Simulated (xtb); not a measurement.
# C2H5OSi (SMILES C=C[SiH]O): GFN2-xTB, part 2 of 2

xtb 6.7.1. Earlier steps stand in the parts before.

## 3. The singlet anion: a structure relaxation at GFN2-xTB

The input, .CHRG:

```
-1
```

The input, .UHF:

```
0
```

The input, coord:

```
$coord
      0.022431049099      2.448064605408     -1.500952769007  c
      0.990802304403      0.108470279554     -1.434491101203  c
      0.880196634328     -2.048841064319      1.296427710538  si
     -1.004767380464     -1.294424600846      3.604709274507  o
      0.260177492838      3.679353456430     -3.105859372129  h
     -1.061062321716      3.206052651256      0.048225810700  h
      2.094629128319     -0.513684252457     -3.041873245549  h
      0.742945825897     -4.738563846544      0.755266840229  h
     -2.758093073414     -0.933732575439      3.346421507794  h
$end
```

The run is started by

```sh
xtb coord --opt normal --wbo > out.txt
```

Output:

```text
* xtb version 6.7.1
   ID    Z sym.   atoms
    1    6 c      1, 2
    2   14 si     3
    3    8 o      4
    4    1 h      5-9

           -------------------------------------------------
          |                Calculation Setup                |
           -------------------------------------------------

          program call               : xtb coord --opt normal --wbo
          coordinate file            : coord
          omp threads                :                     1

           -------------------------------------------------
          |                 G F N 2 - x T B                 |
           -------------------------------------------------

      * Hamiltonian:
        H0-scaling (s, p, d)           1.850000    2.230000    2.230000
        zeta-weighting                 0.500000
      * Dispersion:
        s8                             2.700000
        a1                             0.520000
        a2                             5.000000
        s9                             5.000000
      * Repulsion:
        kExp                           1.500000    1.000000
        rExp                           1.000000
      * Coulomb:
        alpha                          2.000000
        third order                    shell-resolved
        anisotropic                    true
        a3                             3.000000
        a5                             4.000000
        cn-shift                       1.200000
        cn-exp                         4.000000
        max-rad                        5.000000

          ...................................................
          :                      SETUP                      :
          :.................................................:
          :  # basis functions                  27          :
          :  # atomic orbitals                  26          :
          :  # shells                           14          :
          :  # electrons                        24          :
          :  max. iterations                   250          :
          :  Hamiltonian                  GFN2-xTB          :
          :  restarted?                      false          :
          :  GBSA solvation                  false          :
          :  PC potential                    false          :
          :  electronic temp.          300.0000000     K    :
          :  accuracy                    1.0000000          :
          :  -> integral cutoff          0.2500000E+02      :
          :  -> integral neglect         0.1000000E-07      :
          :  -> SCF convergence          0.1000000E-05 Eh   :
          :  -> wf. convergence          0.1000000E-03 e    :
          :  Broyden damping             0.4000000          :
          :  net charge                         -1          :
          :  unpaired electrons                  0          :
          ...................................................

 iter      E             dE          RMSdq      gap      omega  full diag
   1    -12.8298269 -0.128298E+02  0.799E+00    2.38       0.0  T
   2    -12.7936529  0.361740E-01  0.378E+00    1.52       1.0  T
   3    -12.8190348 -0.253819E-01  0.535E+00    2.56       1.0  T
[... 9 lines of this table left out ...]
  13    -12.8854653  0.265288E-09  0.667E-04    1.80      50.0  T

   *** convergence criteria satisfied after 13 iterations ***

         #    Occupation            Energy/Eh            Energy/eV
      -------------------------------------------------------------
         1        2.0000           -0.5023079             -13.6685
       ...           ...                  ...                  ...
         6        2.0000           -0.2800105              -7.6195
         7        2.0000           -0.2535789              -6.9002
         8        2.0000           -0.2478158              -6.7434
[... 8 lines of this table left out ...]
        17                          0.2492694               6.7830
       ...                                ...                  ...
        26                          1.0679580              29.0606
      -------------------------------------------------------------
                  HL-Gap            0.0660262 Eh            1.7967 eV
             Fermi-level           -0.0159031 Eh           -0.4327 eV

 SCC (total)                   0 d,  0 h,  0 min,  0.003 sec
 SCC setup                      ...        0 min,  0.000 sec (  1.811%)
 Dispersion                     ...        0 min,  0.000 sec (  1.055%)
 classical contributions        ...        0 min,  0.000 sec (  0.366%)
 integral evaluation            ...        0 min,  0.000 sec ( 14.531%)
 iterations                     ...        0 min,  0.002 sec ( 51.627%)
 molecular gradient             ...        0 min,  0.001 sec ( 27.947%)
 printout                       ...        0 min,  0.000 sec (  2.065%)

[... 3 lines left out ...]
         :: total energy             -12.726409037268 Eh    ::
[... 39 lines left out ...]
          :   energy convergence         0.5000000E-05 Eh   :
          :   grad. convergence          0.1000000E-02 Eh/α :
[... 26 lines left out ...]
 * total energy  :   -12.7264090 Eh     change       -0.6249046E-09 Eh
[... 16 lines left out ...]
 * total energy  :   -12.7396528 Eh     change       -0.1324374E-01 Eh
[... 16 lines left out ...]
 * total energy  :   -12.7409133 Eh     change       -0.1260567E-02 Eh
[... 16 lines left out ...]
 * total energy  :   -12.7414874 Eh     change       -0.5740087E-03 Eh
[... 16 lines left out ...]
 * total energy  :   -12.7418513 Eh     change       -0.3639160E-03 Eh
[... 16 lines left out ...]
 * total energy  :   -12.7420448 Eh     change       -0.1935719E-03 Eh
[... 16 lines left out ...]
 * total energy  :   -12.7421134 Eh     change       -0.6855196E-04 Eh
[... 18 lines left out ...]
 * total energy  :   -12.7421316 Eh     change       -0.1816671E-04 Eh
[... 16 lines left out ...]
 * total energy  :   -12.7421373 Eh     change       -0.5735878E-05 Eh
[... 17 lines left out ...]
 * total energy  :   -12.7421396 Eh     change       -0.2328650E-05 Eh
[... 4 lines left out ...]
   *** GEOMETRY OPTIMIZATION CONVERGED AFTER 10 ITERATIONS ***
[... 2 lines left out ...]
 total energy gain   :        -0.0157306 Eh       -9.8711 kcal/mol
[... 15 lines left out ...]
 final structure:
[... 34 lines left out ...]
          |                Final Singlepoint                |
[... 18 lines left out ...]
          :  -> SCF convergence          0.1000000E-05 Eh   :
          :  -> wf. convergence          0.1000000E-03 e    :
[... 10 lines left out ...]
   *** convergence criteria satisfied after 3 iterations ***
[... 16 lines left out ...]
 SCC (total)                   0 d,  0 h,  0 min,  0.002 sec
 SCC setup                      ...        0 min,  0.000 sec (  1.785%)
 Dispersion                     ...        0 min,  0.000 sec (  0.691%)
 classical contributions        ...        0 min,  0.000 sec (  0.276%)
 integral evaluation            ...        0 min,  0.000 sec ( 22.107%)
 iterations                     ...        0 min,  0.000 sec ( 18.381%)
 molecular gradient             ...        0 min,  0.001 sec ( 52.102%)
 printout                       ...        0 min,  0.000 sec (  4.293%)

         :::::::::::::::::::::::::::::::::::::::::::::::::::::
         ::                     SUMMARY                     ::
         :::::::::::::::::::::::::::::::::::::::::::::::::::::
         :: total energy             -12.742139628957 Eh    ::
         :: gradient norm              0.000453654414 Eh/a0 ::
         :: HOMO-LUMO gap              2.041341105684 eV    ::
         ::.................................................::
         :: SCC energy               -12.884255477609 Eh    ::
         :: -> isotropic ES            0.155380253251 Eh    ::
         :: -> anisotropic ES         -0.000629005693 Eh    ::
         :: -> anisotropic XC         -0.002030810508 Eh    ::
         :: -> dispersion             -0.006547849840 Eh    ::
         :: repulsion energy           0.142115848652 Eh    ::
         :: add. restraining           0.000000000000 Eh    ::
         :: total charge              -1.000000000000 e     ::
         :::::::::::::::::::::::::::::::::::::::::::::::::::::

           -------------------------------------------------
          |                Property Printout                |
           -------------------------------------------------

    * Orbital Energies and Occupations

         #    Occupation            Energy/Eh            Energy/eV
      -------------------------------------------------------------
         1        2.0000           -0.4841664             -13.1748
         2        2.0000           -0.4094453             -11.1416
         3        2.0000           -0.3821593             -10.3991
[... 19 lines of this table left out ...]
        23                          0.6187203              16.8362
       ...                                ...                  ...
        26                          0.9022238              24.5508
      -------------------------------------------------------------
                  HL-Gap            0.0750179 Eh            2.0413 eV
             Fermi-level           -0.0356610 Eh           -0.9704 eV

     #   Z          covCN         q      C6AA      α(0)
     1   6 c        2.843    -0.121    31.064     9.134
     2   6 c        2.784    -0.153    31.923     9.255
     3  14 si       2.558     0.173   190.620    30.288
[... 5 lines of this table left out ...]
     9   1 h        0.809     0.208     1.078     1.631

 Mol. C6AA /au·bohr⁶  :       1707.394901
 Mol. C8AA /au·bohr⁸  :      56378.109471
 Mol. α(0) /au        :         73.908220

Wiberg/Mayer (AO) data.
largest (>0.10) Wiberg bond orders for each atom

 ---------------------------------------------------------------------------
     #   Z sym  total        # sym  WBO       # sym  WBO       # sym  WBO
 ---------------------------------------------------------------------------
     1   6 c    3.940 --     2 c    1.846     6 h    0.981     5 h    0.969
                             3 si   0.123
     2   6 c    3.876 --     1 c    1.846     7 h    0.990     3 si   0.960
     3  14 si   2.865 --     2 c    0.960     4 o    0.929     8 h    0.840
                             1 c    0.123
     4   8 o    1.933 --     9 h    0.936     3 si   0.929
     5   1 h    0.993 --     1 c    0.969
     6   1 h    0.996 --     1 c    0.981
     7   1 h    0.991 --     2 c    0.990
     8   1 h    0.932 --     3 si   0.840
     9   1 h    0.957 --     4 o    0.936
 ---------------------------------------------------------------------------

Topologies differ in total number of bonds
Writing topology from bond orders to xtbtopo.mol

molecular dipole:
                 x           y           z       tot (Debye)
 q only:       -0.106       0.621      -0.573
   full:       -1.157       1.026      -1.246       5.048
molecular quadrupole (traceless):
                xx          xy          yy          xz          yz          zz
 q only:        8.361       0.166      -3.829       2.525       4.960      -4.532
  q+dip:        6.103       3.306      -1.486      -1.587       6.136      -4.618
   full:        5.584       2.894      -1.540      -2.884       5.761      -4.045

           -------------------------------------------------
          |                Geometry Summary                 |
           -------------------------------------------------

      molecular mass/u    :       73.1460792
   center of mass at/Å    :        0.2305395      -0.3249851       0.4790519
  moments of inertia/u·Å² :        0.4292157E+02   0.1231161E+03   0.1599134E+03
rotational constants/cm⁻¹ :        0.3927543E+00   0.1369246E+00   0.1054173E+00

 * 5 selected distances

     #   Z          #   Z                                           value/Å
     1   6 c        2   6 c                                       1.3389957 (max)
     1   6 c        5   1 h                                       1.0910159
     1   6 c        6   1 h                                       1.0841005
     2   6 c        7   1 h                                       1.0952718
     4   8 o        9   1 h                                       0.9596144 (min)

 * 3 distinct bonds (by element types)

   Z      Z             #   av. dist./Å        max./Å        min./Å
   1 H    6 C           3     1.0901294     1.0952718     1.0841005
   6 C    6 C           1     1.3389957     1.3389957     1.3389957
   1 H    8 O           1     0.9596144     0.9596144     0.9596144

optimized geometry written to: xtbopt.coord

           -------------------------------------------------
          | TOTAL ENERGY              -12.742139628957 Eh   |
          | GRADIENT NORM               0.000453654414 Eh/α |
          | HOMO-LUMO GAP               2.041341105684 eV   |
           -------------------------------------------------

------------------------------------------------------------------------
------------------------------------------------------------------------
 total:
 * wall-time:     0 d,  0 h,  0 min,  0.036 sec
 *  cpu-time:     0 d,  0 h,  0 min,  0.036 sec
 * ratio c/w:     0.999 speedup
 SCF:
 * wall-time:     0 d,  0 h,  0 min,  0.003 sec
 *  cpu-time:     0 d,  0 h,  0 min,  0.003 sec
 * ratio c/w:     0.997 speedup
 ANC optimizer:
 * wall-time:     0 d,  0 h,  0 min,  0.025 sec
 *  cpu-time:     0 d,  0 h,  0 min,  0.025 sec
 * ratio c/w:     1.000 speedup
```

Standard error:

```text
normal termination of xtb
```

It took 0.059 s on 1 thread of Intel Xeon 6975P-C (Granite Rapids), shared host.

Steps, from the record of the run:

| step | energy from the first frame kept (eV) |
| --- | --- |
| 0 | 0.0000 |
| 1 | -0.3604 |
| 2 | -0.3947 |
| 3 | -0.4103 |
| 4 | -0.4202 |
| 5 | -0.4255 |
| 6 | -0.4273 |
| 7 | -0.4278 |
| 8 | -0.4280 |
| 9 | -0.4281 |

After the run. Bond lengths: C1–C2 1.339 Å, C2–Si3 1.863 Å, Si3–O4 1.695 Å, C1–H5 1.091 Å, C1–H6 1.084 Å, C2–H7 1.095 Å, Si3–H8 1.524 Å, O4–H9 0.960 Å. Angles: C1–C2–Si3 127.1°, C2–Si3–O4 108.1°, C1–C2–H7 116.2°, Si3–C2–H7 114.7°, C2–C1–H5 124.3°, C2–C1–H6 121.1°, C2–Si3–H8 99.9°, O4–Si3–H8 101.8°, Si3–O4–H9 114.7°, H5–C1–H6 114.6°.

## 4. Outcome

This closing draws on all 2 parts.

At GFN2-xTB:

| quantity | value |
| --- | --- |
| run 1, GFN2-xTB: total energy at the end | -12.56701 Eh |
| run 1, GFN2-xTB: dipole moment | 1.32 D |
| run 1, GFN2-xTB: HOMO energy (partly filled) | -7.44 eV |
| run 1, GFN2-xTB: LUMO energy | -5.54 eV |
| run 1, GFN2-xTB: dispersion energy | -12.71 kJ/mol |
| run 1, GFN2-xTB: mean polarisability (D4 model) | 66.4 bohr³ |
| singlet anion: total energy at the end | -12.74214 Eh |
| singlet anion: HOMO energy | -1.99 eV |
| singlet anion: LUMO energy | 0.05 eV |
| singlet anion: HOMO–LUMO gap | 2.04 eV |
| singlet anion: dispersion energy | -17.19 kJ/mol |
| singlet anion: mean polarisability (D4 model) | 73.9 bohr³ |
| adiabatic electron affinity (to the singlet anion, no zero-point term) | 4.765 eV |

No empirical shift is applied, and without it xTB methods put this difference several eV too high. The adiabatic electron affinity (to the singlet anion, no zero-point term) is 4.77 eV (460 kJ/mol). The optimisation (run 1, GFN2-xTB) took 13 steps and changed the energy by -0.355 eV. The optimisation (singlet anion) took 10 steps and changed the energy by -0.428 eV.
